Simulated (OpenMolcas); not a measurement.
# KLi (Lithium Potassium), step by step

We compute a series of 9 runs (UHF/def2-TZVP, CASSCF(2,2)/def2-TZVP, CASPT2(2,2)/def2-TZVP, CASPT2[IPEA 0](2,2)/def2-TZVP, SC-NEVPT2(2,2)/def2-TZVP, PC-NEVPT2(2,2)/def2-TZVP, MC-PDFT[tPBE](2,2)/def2-TZVP, MC-PDFT[ftPBE](2,2)/def2-TZVP, and more) of KLi (Lithium Potassium). 

The calculation is run with OpenMolcas 26.06.

## Step 1: The molecule

The species is KLi (2 atoms), meant as a singlet with charge 0. SMILES: `[Li][K]`. The Li1–K2 distance was set to 4.251 Å, away from the relaxed value.

Bond lengths: Li1–K2 4.251 Å.

## Step 2: The energy at UHF/def2-TZVP (run 1)

step1.inp

```
* KLi Hartree-Fock
&gateway
baslib=$CurrDir
basisset
Li.def2-TZVP....
Li1 0.000000 0.000000 -0.981000 angstrom
End of Basis
basisset
K.def2-TZVP....
K2 0.000000 0.000000 3.270000 angstrom
End of Basis
&seward
&scf
uhf
scramble=0.25
prorbitals=1
```

The basis set def2-TZVP is read from a file made from the Basis Set Exchange's data (not shown).

Run with:

```bash
$ export MOLCAS_MEM=1860
$ pymolcas step1.inp > step1.log
```

What it wrote:

```text
--- Start Module: gateway ---
[...]
--- Stop Module: gateway /rc=_RC_ALL_IS_WELL_ ---
--- Start Module: seward ---
[...]
      Basis functions           47
--- Stop Module: seward /rc=_RC_ALL_IS_WELL_ ---
--- Start Module: scf ---
[...]
       Convergence after  32 Iterations
[...]
::    Total SCF energy                               -606.5887736042
[...]
      Total spin, S                                     0.4949893937
[...]
      Total electronic charge=   22.000000
      Total            charge=   -0.000000
[...]
      Dipole Moment (debye):
      Origin of the operator (angstrom)=    0.0000    0.0000    2.6213
                   X=  1.6123E-06               Y=  2.1306E-06               Z=  1.7689E+00           Total=  1.7689E+00
      Quadrupole Moment (debye*angstrom):
[...]
--- Stop Module: scf /rc=_RC_ALL_IS_WELL_ ---
[...]
```

Wall time 2.2 s (1 thread of Arm Neoverse V2, shared host); peak memory 0.38 GiB.

## Step 3: The energy at CASSCF(2,2)/def2-TZVP (run 2)

step2.input

```
* KLi CASSCF
&GATEWAY
BASLIB=$CurrDir
BASISSET
Li.def2-TZVP....
Li1 0.000000 0.000000 -0.981000 angstrom
End of Basis
BASISSET
K.def2-TZVP....
K2 0.000000 0.000000 3.270000 angstrom
End of Basis
&SEWARD
&RASSCF
FILEORB=$CurrDir/step1.UnaOrb
SPIN=1
NACTEL=2 0 0
INACTIVE=10
RAS2=2
ORBLISTING=Few
ORBAPPEAR=Compact
```

The basis set def2-TZVP is read from a file made from the Basis Set Exchange's data (not shown).

Run with:

```bash
$ export MOLCAS_MEM=1860
$ pymolcas step2.input > step2.log
```

What it wrote:

```text
--- Start Module: gateway ---
[...]
--- Stop Module: gateway /rc=_RC_ALL_IS_WELL_ ---
--- Start Module: seward ---
[...]
      Basis functions           47
--- Stop Module: seward /rc=_RC_ALL_IS_WELL_ ---
--- Start Module: rasscf ---
[...]
      Number of active orbitals                  2
[...]
      Spin quantum number                      0.0
[...]
      Active orbitals                            2
[...]
      Number of CSFs                             3
[...]
      Number of root(s) required                 1
[...]
      Convergence after 21 iterations
[...]
      printout of CI-coefficients larger than  0.05 for root  1
      energy=    -606.594365
      conf/sym  11     Coeff  Weight
             1  20  -0.93837 0.88054
             3  02   0.34563 0.11946
      Natural orbitals and occupation numbers for root  1
      sym 1:   1.761082   0.238918
      ************************************************************************************************************************
      *                                                    Final results                                                     *
[...]
::    RASSCF root number  1 Total energy:   -606.59436516
[...]
      Total electronic charge=   22.000000
      Total            charge=   -0.000000
[...]
      Dipole Moment (debye):
      Origin of the operator (angstrom)=    0.0000    0.0000    2.6213
                   X= -1.3795E-07               Y= -2.1792E-07               Z=  2.7732E+00           Total=  2.7732E+00
      Quadrupole Moment (debye*angstrom):
[...]
--- Stop Module: rasscf /rc=_RC_ALL_IS_WELL_ ---
[...]
```

It took 1.9 s on 1 thread of Arm Neoverse V2, shared host; peak memory 0.38 GiB.

Run 3 isn't shown in full; the table further down has it.

## Step 4: A single-point energy at CASPT2[IPEA 0](2,2)/def2-TZVP (run 4)

step4.input

```
&GATEWAY
 BasLib
 $CurrDir
 BasisSet
 Li.def2-TZVP....
 Li1 0.000000 0.000000 -0.981000 angstrom
 End of Basis
 BasisSet
 K.def2-TZVP....
 K2 0.000000 0.000000 3.270000 angstrom
 End of Basis

&SEWARD

&RASSCF
 FileOrb
 $CurrDir/step2.RasOrb
 Spin
 1
 Nactel
 2 0 0
 Inactive
 10
 Ras2
 2
 OrbListing
 Few
 OrbAppear
 Compact

&CASPT2
 IPEA
 0
 Imaginary
 0.1
 Frozen
 5
```

The basis set def2-TZVP is read from a file made from the Basis Set Exchange's data (not shown).

Run with:

```bash
$ export MOLCAS_MEM=1860
$ pymolcas step4.input > step4.log
```

What it wrote:

```text
--- Start Module: gateway ---
[...]
--- Stop Module: gateway /rc=_RC_ALL_IS_WELL_ ---
[...]
      Basis functions           47
[...]
--- Start Module: rasscf ---
[...]
      Number of active orbitals                  2
[...]
      Spin quantum number                      0.0
[...]
      Active orbitals                            2
[...]
      Number of CSFs                             3
[...]
      Number of root(s) required                 1
[...]
      Convergence after  4 iterations
[...]
      printout of CI-coefficients larger than  0.05 for root  1
      energy=    -606.594365
      conf/sym  11     Coeff  Weight
             1  20  -0.93837 0.88054
             3  02   0.34563 0.11946
      Natural orbitals and occupation numbers for root  1
      sym 1:   1.761076   0.238924
      ************************************************************************************************************************
      *                                                    Final results                                                     *
[...]
::    RASSCF root number  1 Total energy:   -606.59436516
[...]
      Total electronic charge=   22.000000
      Total            charge=   -0.000000
[...]
      Dipole Moment (debye):
      Origin of the operator (angstrom)=    0.0000    0.0000    2.6213
                   X= -1.1267E-07               Y= -1.5847E-07               Z=  2.7731E+00           Total=  2.7731E+00
      Quadrupole Moment (debye*angstrom):
[...]
--- Stop Module: rasscf /rc=_RC_ALL_IS_WELL_ ---
--- Start Module: caspt2 ---
[...]
 ###    WARNING: User changed nr of frozen orbitals.                         ###
 ###############################################################################
[...]
      E2 (Variational):          -0.1960831097
      Total energy:            -606.7904482665
[...]
      Reference weight:           0.94230
[...]
::    CASPT2 Root  1     Total energy:   -606.79044827
[...]
--- Stop Module: caspt2 /rc=_RC_ALL_IS_WELL_ ---
[...]
```

Run time: 1.6 s. Hardware: 1 thread of Arm Neoverse V2, shared host; peak memory 0.38 GiB.

Runs 5 to 8 aren't shown in full; the table further down has their settings and results.

## Step 5: The energy at MRCI(2,2)/def2-TZVP (run 9)

step9.inp

```
* KLi MRCI

&GATEWAY
 BASLIB=$CurrDir
 BASISSET
 Li.def2-TZVP....
 Li1 0.000000 0.000000 -0.981000 angstrom
 End of Basis
 BASISSET
 K.def2-TZVP....
 K2 0.000000 0.000000 3.270000 angstrom
 End of Basis

&SEWARD

&RASSCF
 FILEORB=$CurrDir/step2.RasOrb
 SPIN=1
 NACTEL=2 0 0
 INACTIVE=10
 RAS2=2
 ORBLISTING=Few
 ORBAPPEAR=Compact

&MOTRA
 LUMORB
 FROZEN=5

&GUGA
 ELECTRONS=12
 SPIN=1
 INACTIVE=5
 ACTIVE=2
 CIALL=1

&MRCI
 SDCI
```

The basis set def2-TZVP is read from a file made from the Basis Set Exchange's data (not shown).

Run with:

```bash
$ export MOLCAS_MEM=1860
$ pymolcas step9.inp > step9.log
```

What it wrote:

```text
--- Start Module: gateway ---
[...]
--- Stop Module: gateway /rc=_RC_ALL_IS_WELL_ ---
[...]
      Basis functions           47
[...]
      Number of active orbitals                  2
[...]
      Spin quantum number                      0.0
[...]
      Active orbitals                            2
[...]
      Number of CSFs                             3
[...]
      Number of root(s) required                 1
[...]
      Convergence after  4 iterations
[...]
      printout of CI-coefficients larger than  0.05 for root  1
      energy=    -606.594365
      conf/sym  11     Coeff  Weight
             1  20  -0.93837 0.88054
             3  02   0.34563 0.11946
      Natural orbitals and occupation numbers for root  1
      sym 1:   1.761076   0.238924
      ************************************************************************************************************************
      *                                                    Final results                                                     *
[...]
::    RASSCF root number  1 Total energy:   -606.59436516
[...]
      Dipole Moment (debye):
      Origin of the operator (angstrom)=    0.0000    0.0000    2.6213
                   X= -1.1267E-07               Y= -1.5847E-07               Z=  2.7731E+00           Total=  2.7731E+00
      Quadrupole Moment (debye*angstrom):
[...]
      *** WARNING: Default frozen orbitals is overwritten by user input.
      *** Default values:   7
[...]
--- Start Module: guga ---
[...]
--- Stop Module: guga /rc=_RC_ALL_IS_WELL_ ---
--- Start Module: mrci ---
[...]
       (But an ACPF correction will be computed)
       USE THE DEFAULT ACPF G-VALUE GFAC=  0.16666666666666666
[...]
                      CI ENERGY:  -606.79737499
[...]
                ACPF CORRECTION:    -0.01055176
[...]
      Total electronic charge=   22.000000
      Total            charge=    0.000000
[...]
     ACPF CORRECTION:     -0.01055176
[...]
  CI State   1     Total energy:   -606.79737499     QDav:     -0.01279512     QACPF:     -0.01055176
[...]
--- Stop Module: mrci /rc=_RC_ALL_IS_WELL_ ---
[...]
```

Wall time 2.2 s (1 thread of Arm Neoverse V2, shared host); peak memory 0.38 GiB.

## Step 6: The series

```tsv
run	level	scramble	active rule	energy (Eh)	dipole moment (D) of the reference	wall time
1	UHF/def2-TZVP	0.25	–	-606.588774	1.77	2.2 s
2	CASSCF(2,2)/def2-TZVP	–	uhf natural orbitals	-606.594365	2.77	1.9 s
3	CASPT2(2,2)/def2-TZVP	–	uhf natural orbitals	-606.789111	2.77	1.6 s
4	CASPT2[IPEA 0](2,2)/def2-TZVP	–	uhf natural orbitals	-606.790448	2.77	1.6 s
5	SC-NEVPT2(2,2)/def2-TZVP	–	uhf natural orbitals	-606.787964	2.77	1.6 s
6	PC-NEVPT2(2,2)/def2-TZVP	–	uhf natural orbitals	-606.787965	2.77	1.5 s
7	MC-PDFT[tPBE](2,2)/def2-TZVP	–	uhf natural orbitals	-607.167062	2.77	1.7 s
8	MC-PDFT[ftPBE](2,2)/def2-TZVP	–	uhf natural orbitals	-607.279208	2.77	1.7 s
9	MRCI(2,2)/def2-TZVP	–	uhf natural orbitals	-606.797375	2.77	2.2 s
```

## Step 7: Results

| quantity | value |
| --- | --- |
| run 9, MRCI(2,2)/def2-TZVP: total energy | -606.79737 Eh |
| run 9, MRCI(2,2)/def2-TZVP: dipole moment (CASSCF density) | 2.77 D |

Below the UHF energy at the same shape and in the same basis (def2-TZVP): CASSCF(2,2) -5.6 mEh; CASPT2(2,2) -200.3 mEh; CASPT2[IPEA 0](2,2) -201.7 mEh; SC-NEVPT2(2,2) -199.2 mEh; PC-NEVPT2(2,2) -199.2 mEh; MRCI(2,2) -208.6 mEh. Active-space methods hold only the correlation inside their space unless a perturbation or CI step follows. Spin contamination of the reference: run 1 ⟨S²⟩ = 0.74. Where it is this large, the reference is a mixture of spin states, and values that rest on it are in doubt. All runs together took 16 s, the longest 2.2 s.
